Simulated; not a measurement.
**A Zn vacancy in chalcopyrite ZnSiAs2, 63 atoms, charge −2**

Aim: the barrier for an atom's jump, from a relaxed start and a climbing-image band; single points by other levels frame it (PBEsol and HSE06).

All numbers are computed with an electronic-structure code (PAW, plane waves).

### 1 The system as built

63 atoms (15 Zn, 16 Si, 32 As); a = 11.171 Å, b = 11.171 Å, c = 10.916 Å, α = 90.00°, β = 90.00°, γ = 90.01°. All atoms were shaken off their sites by about 0.02 Å along each axis. Defect site 1: (0.500, 0.250, 0.250).

Plan of the steps: (2) PBEsol relaxation at the single k point (¼, ¼, ¼), on 1 × NVIDIA GB200 with 8 threads of Arm Neoverse-V2; (3) HSE06 single point at the single k point (¼, ¼, ¼), on 1 × NVIDIA GB200 with 8 threads of Arm Neoverse-V2; (4) PBEsol band at the single k point (¼, ¼, ¼), on 1 × NVIDIA GB200 with 8 threads of Arm Neoverse-V2; (5) HSE06 single point at the single k point (¼, ¼, ¼), on 1 × NVIDIA GB200 with 8 threads of Arm Neoverse-V2.

### 2 Relaxation of the positions (PBEsol)

in.yaml reads:

```yaml
crystal:
  lattice:
    - [11.171326, -0.000742, -0.000198]
    - [-0.000742, 11.171326, -0.000198]
    - [-0.000193, -0.000193, 10.915712]
  atoms:
    - { symbol: Zn, position: [0.002416, 0.000664, 0.002710] }
    - { symbol: Zn, position: [0.000843, 0.498734, 0.002390] }
    - { symbol: Zn, position: [0.497083, 0.999920, 0.995075] }
    - { symbol: Zn, position: [0.499734, 0.500724, 0.001822] }
    - { symbol: Zn, position: [0.998613, 0.253238, 0.252102] }
    - { symbol: Zn, position: [0.998778, 0.747847, 0.249424] }
    - { symbol: Zn, position: [0.495611, 0.749221, 0.250397] }
    - { symbol: Zn, position: [0.253377, 0.999417, 0.749883] }
    - { symbol: Zn, position: [0.249571, 0.500281, 0.750295] }
    - { symbol: Zn, position: [0.753183, 0.998602, 0.747578] }
    - { symbol: Zn, position: [0.749857, 0.499797, 0.751997] }
    - { symbol: Zn, position: [0.245262, 0.250902, 0.499251] }
    - { symbol: Zn, position: [0.247704, 0.748301, 0.496894] }
    - { symbol: Zn, position: [0.751772, 0.248028, 0.500671] }
    - { symbol: Zn, position: [0.752688, 0.751099, 0.502045] }
    - { symbol: Si, position: [0.999841, 0.001071, 0.498290] }
    - { symbol: Si, position: [0.000313, 0.499474, 0.499017] }
    - { symbol: Si, position: [0.502767, 0.002619, 0.501111] }
    - { symbol: Si, position: [0.504450, 0.502153, 0.498133] }
    - { symbol: Si, position: [0.248490, 0.001582, 0.252158] }
    - { symbol: Si, position: [0.255128, 0.500660, 0.251330] }
    - { symbol: Si, position: [0.747449, 0.998797, 0.250692] }
    - { symbol: Si, position: [0.750885, 0.500223, 0.249572] }
    - { symbol: Si, position: [0.251724, 0.251200, 0.997276] }
    - { symbol: Si, position: [0.251500, 0.749787, 0.998650] }
    - { symbol: Si, position: [0.750655, 0.250256, 0.999672] }
    - { symbol: Si, position: [0.750570, 0.748389, 0.996685] }
    - { symbol: Si, position: [0.001751, 0.248654, 0.750867] }
    - { symbol: Si, position: [0.999203, 0.752444, 0.749320] }
    - { symbol: Si, position: [0.497630, 0.249557, 0.749805] }
    - { symbol: Si, position: [0.497589, 0.754033, 0.751321] }
    - { symbol: As, position: [0.128784, 0.121713, 0.122249] }
    - { symbol: As, position: [0.130283, 0.625021, 0.126707] }
    - { symbol: As, position: [0.629625, 0.124684, 0.124828] }
    - { symbol: As, position: [0.634019, 0.626889, 0.128506] }
    - { symbol: As, position: [0.118902, 0.125719, 0.625658] }
    - { symbol: As, position: [0.122821, 0.622021, 0.626846] }
    - { symbol: As, position: [0.619638, 0.125887, 0.627004] }
    - { symbol: As, position: [0.618835, 0.624133, 0.628558] }
    - { symbol: As, position: [0.369798, 0.372660, 0.125479] }
    - { symbol: As, position: [0.370854, 0.877780, 0.123373] }
    - { symbol: As, position: [0.869629, 0.376486, 0.123815] }
    - { symbol: As, position: [0.869587, 0.872878, 0.124996] }
    - { symbol: As, position: [0.377905, 0.120853, 0.374896] }
    - { symbol: As, position: [0.375222, 0.620600, 0.373167] }
    - { symbol: As, position: [0.875994, 0.120244, 0.375078] }
    - { symbol: As, position: [0.873429, 0.615345, 0.378697] }
    - { symbol: As, position: [0.125478, 0.378960, 0.373517] }
    - { symbol: As, position: [0.122355, 0.875272, 0.374899] }
    - { symbol: As, position: [0.622743, 0.379276, 0.375708] }
    - { symbol: As, position: [0.625460, 0.878141, 0.373163] }
    - { symbol: As, position: [0.124680, 0.369316, 0.875008] }
    - { symbol: As, position: [0.126050, 0.871034, 0.876975] }
    - { symbol: As, position: [0.623617, 0.371303, 0.876238] }
    - { symbol: As, position: [0.625812, 0.870236, 0.875531] }
    - { symbol: As, position: [0.379909, 0.373009, 0.626765] }
    - { symbol: As, position: [0.382265, 0.876969, 0.625714] }
    - { symbol: As, position: [0.881782, 0.369790, 0.628300] }
    - { symbol: As, position: [0.881337, 0.876708, 0.621054] }
    - { symbol: As, position: [0.375499, 0.132221, 0.876085] }
    - { symbol: As, position: [0.375850, 0.629064, 0.874860] }
    - { symbol: As, position: [0.875738, 0.127659, 0.875065] }
    - { symbol: As, position: [0.872507, 0.629892, 0.873075] }
  symmetry: { detect: false }
kpoints:
  mp_grid: { grid: [1, 1, 1], shift: [0.25, 0.25, 0.25] }
hamiltonian:
  xc: pbesol
total_charge: -2
scf:
  occupations: { method: fermi_dirac, width: 0.01 }
relax:
  f_tol: 0.03
  max_steps: 80
  escape_saddle: false
  adjacent_minimum: "off"
output:
  forces: true
  eigenvalues: true
  populations: true
  charged_corrections: { epsilon: 12 }
```

Launch:

```sh
dft run in.yaml --threads 8 --pin off --max-ram 118750MiB --runs-dir r --events-out ev --progress --plain --backend cuda --devices 0, --max-vram 170GiB
```

The log of this run was not kept. Its report gave:

```csv
item,value
plane waves,26601
k points,1
bands,436
electrons,726
SCF iterations of the last step,7
free energy (eV),-213167.7667
E at zero smearing (eV),-213167.7667
Fermi energy (eV),8.401
largest force (eV/Å),0.035 on atom 3
monopole term (eV),0.614
```

Run time: 3.9 s. Hardware: 1 × NVIDIA GB200 with 8 threads of Arm Neoverse-V2, shared host; peak host memory 2 GiB.

Recorded steps of the relaxation:

```
accepted step  energy change (eV)  largest force component (eV/Å)  SCF cycles
            1               0.000                           0.858           9
            2              -0.898                           0.310           7
            3              -1.041                           0.096           7
            4              -1.053                           0.028           7
```

Largest shifts, less the median shift:

```csv
atom,shift (Å),dx,dy,dz
As50,0.329,-0.177,-0.142,-0.239
As34,0.269,-0.046,0.195,0.179
As40,0.247,0.105,-0.122,0.188
As44,0.221,0.144,0.087,-0.144
Zn3,0.217,0.102,0.106,0.159
Zn14,0.180,-0.126,0.072,-0.105
Zn12,0.162,0.130,-0.068,-0.069
Zn4,0.128,-0.047,-0.095,0.072
```

Distances from the vacant site:

| atom | before (Å) | after (Å) | own shift (Å) |
| --- | --- | --- | --- |
| As50 | 2.418 | 2.098 | 0.330 |
| As40 | 2.417 | 2.180 | 0.249 |
| As34 | 2.434 | 2.195 | 0.270 |
| As44 | 2.408 | 2.198 | 0.217 |
| Zn3 | 3.943 | 3.756 | 0.217 |
| Zn14 | 3.924 | 3.760 | 0.180 |
| Zn4 | 3.897 | 3.776 | 0.132 |
| Zn12 | 3.937 | 3.800 | 0.160 |

Top filled level 7.675 eV, lowest empty level 9.127 eV: 1.45 eV apart at the single k point (¼, ¼, ¼).

### 3 Single point with HSE06

in.yaml reads:

```yaml
crystal:
  lattice:
    - [11.171326, -0.000742, -0.000198]
    - [-0.000742, 11.171326, -0.000198]
    - [-0.000193, -0.000193, 10.915712]
  atoms:
    - { symbol: Zn, position: [0.001211, 0.001579, 0.002018] }
    - { symbol: Zn, position: [0.000130, 0.499738, 0.000496] }
    - { symbol: Zn, position: [0.506022, 0.009286, 0.009856] }
    - { symbol: Zn, position: [0.495270, 0.492086, 0.008641] }
    - { symbol: Zn, position: [0.999610, 0.249313, 0.250877] }
    - { symbol: Zn, position: [0.999290, 0.748866, 0.251122] }
    - { symbol: Zn, position: [0.499447, 0.749092, 0.251025] }
    - { symbol: Zn, position: [0.252219, 0.001103, 0.751929] }
    - { symbol: Zn, position: [0.251613, 0.498958, 0.750392] }
    - { symbol: Zn, position: [0.749110, 0.000112, 0.750661] }
    - { symbol: Zn, position: [0.749280, 0.497969, 0.750115] }
    - { symbol: Zn, position: [0.256671, 0.244713, 0.493145] }
    - { symbol: Zn, position: [0.249458, 0.749996, 0.501042] }
    - { symbol: Zn, position: [0.740244, 0.254381, 0.491226] }
    - { symbol: Zn, position: [0.748876, 0.748822, 0.500550] }
    - { symbol: Si, position: [0.000680, 0.000911, 0.499210] }
    - { symbol: Si, position: [0.000079, 0.499058, 0.498430] }
    - { symbol: Si, position: [0.496650, 0.001938, 0.496306] }
    - { symbol: Si, position: [0.504709, 0.495313, 0.493453] }
    - { symbol: Si, position: [0.254967, 0.005260, 0.255599] }
    - { symbol: Si, position: [0.253676, 0.497831, 0.245879] }
    - { symbol: Si, position: [0.747188, 0.003163, 0.245739] }
    - { symbol: Si, position: [0.745230, 0.494180, 0.252548] }
    - { symbol: Si, position: [0.254306, 0.256458, 0.005090] }
    - { symbol: Si, position: [0.252215, 0.751136, 0.001403] }
    - { symbol: Si, position: [0.749506, 0.245847, 0.002610] }
    - { symbol: Si, position: [0.750097, 0.750020, 0.000596] }
    - { symbol: Si, position: [0.000486, 0.250956, 0.746999] }
    - { symbol: Si, position: [0.000593, 0.750789, 0.750055] }
    - { symbol: Si, position: [0.500510, 0.250696, 0.749564] }
    - { symbol: Si, position: [0.500786, 0.749724, 0.751900] }
    - { symbol: As, position: [0.133058, 0.126119, 0.125928] }
    - { symbol: As, position: [0.130978, 0.625455, 0.124860] }
    - { symbol: As, position: [0.625277, 0.142002, 0.141459] }
    - { symbol: As, position: [0.630420, 0.623272, 0.124940] }
    - { symbol: As, position: [0.122143, 0.125065, 0.623073] }
    - { symbol: As, position: [0.118787, 0.623636, 0.625270] }
    - { symbol: As, position: [0.618735, 0.124052, 0.623635] }
    - { symbol: As, position: [0.618142, 0.622686, 0.624462] }
    - { symbol: As, position: [0.378995, 0.361655, 0.142895] }
    - { symbol: As, position: [0.370383, 0.877519, 0.126535] }
    - { symbol: As, position: [0.869351, 0.374593, 0.124433] }
    - { symbol: As, position: [0.869629, 0.874857, 0.125325] }
    - { symbol: As, position: [0.390567, 0.128485, 0.361933] }
    - { symbol: As, position: [0.373806, 0.618433, 0.376199] }
    - { symbol: As, position: [0.872518, 0.118852, 0.375107] }
    - { symbol: As, position: [0.872627, 0.617028, 0.373739] }
    - { symbol: As, position: [0.126985, 0.380304, 0.374126] }
    - { symbol: As, position: [0.125548, 0.881152, 0.374224] }
    - { symbol: As, position: [0.606653, 0.366455, 0.354019] }
    - { symbol: As, position: [0.625478, 0.880760, 0.374865] }
    - { symbol: As, position: [0.125050, 0.369075, 0.874627] }
    - { symbol: As, position: [0.125609, 0.869741, 0.875649] }
    - { symbol: As, position: [0.625078, 0.368270, 0.877062] }
    - { symbol: As, position: [0.623367, 0.871821, 0.878521] }
    - { symbol: As, position: [0.381304, 0.375090, 0.622480] }
    - { symbol: As, position: [0.380873, 0.874520, 0.625903] }
    - { symbol: As, position: [0.877229, 0.373000, 0.620268] }
    - { symbol: As, position: [0.880350, 0.875093, 0.624576] }
    - { symbol: As, position: [0.376031, 0.132347, 0.877864] }
    - { symbol: As, position: [0.376587, 0.628131, 0.877969] }
    - { symbol: As, position: [0.876433, 0.130376, 0.873587] }
    - { symbol: As, position: [0.874725, 0.630299, 0.874238] }
  symmetry: { detect: false }
kpoints:
  mp_grid: { grid: [1, 1, 1], shift: [0.25, 0.25, 0.25] }
hamiltonian:
  xc: hse06
total_charge: -2
scf:
  occupations: { method: fermi_dirac, width: 0.01 }
output:
  forces: true
  eigenvalues: true
  populations: true
  charged_corrections: { epsilon: 12 }
  eigenstates: { kpoints: [[0.25, 0.25, 0.25]], e_range: [-6.0, 6.0], localisation: true }
```

Launch:

```sh
dft run in.yaml --threads 8 --pin off --max-ram 118750MiB --runs-dir r --events-out ev --progress --plain --backend cuda --devices 0, --max-vram 170GiB
```

From the report of the run (the log itself wasn't saved):

| item | value |
| --- | --- |
| plane waves | 26601 |
| k points | 1 |
| bands | 436 |
| electrons | 726 |
| SCF iterations | 28 |
| outer exchange loops | 3 |
| free energy (eV) | -215396.3356 |
| E at zero smearing (eV) | -215396.3356 |
| Fermi energy (eV) | 8.493 |
| largest force (eV/Å) | 0.308 on atom 58 |
| monopole term (eV) | 0.614 |

It took 31 s on 1 × NVIDIA GB200 with 8 threads of Arm Neoverse-V2, shared host; peak host memory 4.7 GiB.

Spacing of the frontier levels at the single k point (¼, ¼, ¼): 2.24 eV (7.375 to 9.612 eV).

Frontier states and how far they spread:

| level (eV) | spin | filling | atoms sharing it | main element | its share | largest atom |
| --- | --- | --- | --- | --- | --- | --- |
| -0.29 | both | 2.00 | 42.6 | As | 0.70 | – |
| -0.13 | both | 2.00 | 33.6 | As | 0.70 | – |
| 0.00 | both | 2.00 | 21.8 | As | 0.72 | As44 (0.15) |
| 2.24 | both | 0.00 | 56.6 | As | 0.45 | – |
| 2.26 | both | 0.00 | 57.1 | As | 0.44 | – |
| 2.29 | both | 0.00 | 48.6 | As | 0.44 | – |
| 2.33 | both | 0.00 | 45.5 | As | 0.47 | – |
| 2.61 | both | 0.00 | 54.1 | As | 0.47 | – |

On these atoms HSE06 leaves forces up to 0.31 eV/Å (on As58), as they were relaxed at another level of theory (and may have been on other k points).

### 4 The band

in.yaml: that of step 3 with these lines changed.

```diff
@@ -73,3 +73,3 @@
 hamiltonian:
-  xc: hse06
+  xc: pbesol
 total_charge: -2
@@ -77,7 +77,70 @@
   occupations: { method: fermi_dirac, width: 0.01 }
-output:
-  forces: true
-  eigenvalues: true
-  populations: true
-  charged_corrections: { epsilon: 12 }
-  eigenstates: { kpoints: [[0.25, 0.25, 0.25]], e_range: [-6.0, 6.0], localisation: true }
+neb:
+  images: 5
+  f_tol: 0.06
+  max_iterations: 90
+  relax_end_points: true
+  final_atoms:
+    - { symbol: Zn, position: [0.001211, 0.001579, 0.002018] }
+    - { symbol: Zn, position: [0.000130, 0.499738, 0.000496] }
+    - { symbol: Zn, position: [0.500000, 0.250000, 0.250000] }
+    - { symbol: Zn, position: [0.495270, 0.492086, 0.008641] }
+    - { symbol: Zn, position: [0.999610, 0.249313, 0.250877] }
+    - { symbol: Zn, position: [0.999290, 0.748866, 0.251122] }
+    - { symbol: Zn, position: [0.499447, 0.749092, 0.251025] }
+    - { symbol: Zn, position: [0.252219, 0.001103, 0.751929] }
+    - { symbol: Zn, position: [0.251613, 0.498958, 0.750392] }
+    - { symbol: Zn, position: [0.749110, 0.000112, 0.750661] }
+    - { symbol: Zn, position: [0.749280, 0.497969, 0.750115] }
+    - { symbol: Zn, position: [0.256671, 0.244713, 0.493145] }
+    - { symbol: Zn, position: [0.249458, 0.749996, 0.501042] }
+    - { symbol: Zn, position: [0.740244, 0.254381, 0.491226] }
+    - { symbol: Zn, position: [0.748876, 0.748822, 0.500550] }
+    - { symbol: Si, position: [0.000680, 0.000911, 0.499210] }
+    - { symbol: Si, position: [0.000079, 0.499058, 0.498430] }
+    - { symbol: Si, position: [0.496650, 0.001938, 0.496306] }
+    - { symbol: Si, position: [0.504709, 0.495313, 0.493453] }
+    - { symbol: Si, position: [0.254967, 0.005260, 0.255599] }
+    - { symbol: Si, position: [0.253676, 0.497831, 0.245879] }
+    - { symbol: Si, position: [0.747188, 0.003163, 0.245739] }
+    - { symbol: Si, position: [0.745230, 0.494180, 0.252548] }
+    - { symbol: Si, position: [0.254306, 0.256458, 0.005090] }
+    - { symbol: Si, position: [0.252215, 0.751136, 0.001403] }
+    - { symbol: Si, position: [0.749506, 0.245847, 0.002610] }
+    - { symbol: Si, position: [0.750097, 0.750020, 0.000596] }
+    - { symbol: Si, position: [0.000486, 0.250956, 0.746999] }
+    - { symbol: Si, position: [0.000593, 0.750789, 0.750055] }
+    - { symbol: Si, position: [0.500510, 0.250696, 0.749564] }
+    - { symbol: Si, position: [0.500786, 0.749724, 0.751900] }
+    - { symbol: As, position: [0.133058, 0.126119, 0.125928] }
+    - { symbol: As, position: [0.130978, 0.625455, 0.124860] }
+    - { symbol: As, position: [0.625277, 0.142002, 0.141459] }
+    - { symbol: As, position: [0.630420, 0.623272, 0.124940] }
+    - { symbol: As, position: [0.122143, 0.125065, 0.623073] }
+    - { symbol: As, position: [0.118787, 0.623636, 0.625270] }
+    - { symbol: As, position: [0.618735, 0.124052, 0.623635] }
+    - { symbol: As, position: [0.618142, 0.622686, 0.624462] }
+    - { symbol: As, position: [0.378995, 0.361655, 0.142895] }
+    - { symbol: As, position: [0.370383, 0.877519, 0.126535] }
+    - { symbol: As, position: [0.869351, 0.374593, 0.124433] }
+    - { symbol: As, position: [0.869629, 0.874857, 0.125325] }
+    - { symbol: As, position: [0.390567, 0.128485, 0.361933] }
+    - { symbol: As, position: [0.373806, 0.618433, 0.376199] }
+    - { symbol: As, position: [0.872518, 0.118852, 0.375107] }
+    - { symbol: As, position: [0.872627, 0.617028, 0.373739] }
+    - { symbol: As, position: [0.126985, 0.380304, 0.374126] }
+    - { symbol: As, position: [0.125548, 0.881152, 0.374224] }
+    - { symbol: As, position: [0.606653, 0.366455, 0.354019] }
+    - { symbol: As, position: [0.625478, 0.880760, 0.374865] }
+    - { symbol: As, position: [0.125050, 0.369075, 0.874627] }
+    - { symbol: As, position: [0.125609, 0.869741, 0.875649] }
+    - { symbol: As, position: [0.625078, 0.368270, 0.877062] }
+    - { symbol: As, position: [0.623367, 0.871821, 0.878521] }
+    - { symbol: As, position: [0.381304, 0.375090, 0.622480] }
+    - { symbol: As, position: [0.380873, 0.874520, 0.625903] }
+    - { symbol: As, position: [0.877229, 0.373000, 0.620268] }
+    - { symbol: As, position: [0.880350, 0.875093, 0.624576] }
+    - { symbol: As, position: [0.376031, 0.132347, 0.877864] }
+    - { symbol: As, position: [0.376587, 0.628131, 0.877969] }
+    - { symbol: As, position: [0.876433, 0.130376, 0.873587] }
+    - { symbol: As, position: [0.874725, 0.630299, 0.874238] }
```

Launch:

```sh
dft run in.yaml --threads 8 --pin off --max-ram 118750MiB --runs-dir r --events-out ev --progress --plain --backend cuda --devices 0, --max-vram 170GiB
```

Only the run's report was kept, not its log:

```
                           item            value
                    plane waves            26601
                       k points                1
                          bands              436
                      electrons              726
SCF iterations of the last step                6
               free energy (eV)     -213166.5780
        E at zero smearing (eV)     -213166.5780
              Fermi energy (eV)            8.231
           largest force (eV/Å)  0.045 on atom 3
```

It took 42 s on 1 × NVIDIA GB200 with 8 threads of Arm Neoverse-V2, shared host; peak host memory 3 GiB.

The converged band, image by image:

```
image  path (Å)  energy (eV)  Zn3: x      y  z (Å)
    0      0.00        0.000   5.652  0.113  0.124
    1      0.76        0.302   5.420  0.507  0.525
    2      1.52        0.855   5.118  0.964  1.002
    3      2.28        1.191   4.952  1.372  1.394
    4      3.04        0.901   5.133  1.821  1.790
    5      3.80        0.321   5.423  2.285  2.247
    6      4.55        0.000   5.638  2.670  2.625
```

At the highest image the nearest atoms to Zn3 are As34 at 2.35 Å, As44 at 2.61 Å, As60 at 2.67 Å, As41 at 2.72 Å, As40 at 2.76 Å.

The barrier read from these images is 1.19 eV, at the single k point (¼, ¼, ¼) in a cell of 63 atoms; the order of the top was left open. 

[end of part 1 of 2]
